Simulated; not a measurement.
# LiAu: the cost of one run

Computed with an electronic-structure code (DFT PBE, scalar-relativistic, plane waves, PAW, unless a step's input says otherwise).

10 further runs of the same task are left out: 10 set aside as unsound or not needed.

### Step 1. The starting structure

The structure is tetragonal, space group I4/mmm (No. 139). The conventional cell has a = 4.231 Å, b = 4.231 Å, c = 6.971 Å, α = 90.00°, β = 90.00°, γ = 90.00°. Around Li (site symmetry -4m2) lie 8 Li at 2.74 to 2.99 Å and 4 Au at 2.74 Å. Li (site symmetry 4/mmm) is surrounded by 8 Li at 2.74 Å and 4 Au at 2.99 Å. Au (site symmetry 4/mmm) has 12 Li at 2.74 to 2.99 Å as nearest neighbours.

Structure file:

```xyz
4
Lattice="-2.1156 2.1156 3.4853 2.1156 -2.1156 3.4853 2.1156 2.1156 -3.4853" Properties=species:S:1:pos:R:3 pbc="T T T"
Li    0.0000    2.1156    1.7427
Li    2.1156    0.0000    1.7427
Li    0.0000    0.0000    3.4853
Au    0.0000    0.0000    0.0000
```

It goes back to an entry of the Materials Project, which need not be the stable form.

It is the result of an earlier relaxation at this level (volume 15.60 Å³/atom; gap on the mesh: none (metal)).

Its energy, with the smearing taken to zero, is -13765.0263 eV for the 4-atom cell on a 12×12×12 mesh; differences below count from it.

### Step 2. Next: 2 of 3 Li taken out

What is left holds 1 Li, 1 Au; the cell stays neutral.

The cell holds 1 Li, 1 Au: a = 4.593 Å, b = 4.593 Å, c = 4.593 Å, α = 125.15°, β = 125.15°, γ = 81.29°.

### Step 3. Probe: one point at the start

Contents of input.yaml:

```yaml
crystal:
  lattice:
    - [-2.1156344659, 2.1156344659, 3.4853052605]
    - [2.1156344659, -2.1156344659, 3.4853052605]
    - [2.1156344659, 2.1156344659, -3.4853052605]
  atoms:
    - { symbol: Li, position: [0.25, 0.75, 0.5] }
    - { symbol: Au, position: [0.0, 0.0, 0.0] }
basis:
  ecutwfc: 420
kpoints:
  mp_grid: { grid: [6, 6, 6] }
hamiltonian:
  xc: pbe
scf:
  occupations: { method: gaussian, width: 0.1 }
output:
  forces: true
  stress: true
  eigenvalues: true
```

Run with:

```console
$ dft run input.yaml --threads 2 --pin off --max-ram 5120MiB --backend cpu --events-out ev --progress --plain --runs-dir out
```

**Question.** How long does this run take on 2 threads of Arm Neoverse V1, shared host, and how much memory does it need?

About 1.3 s, with a peak of 0.32 GiB.
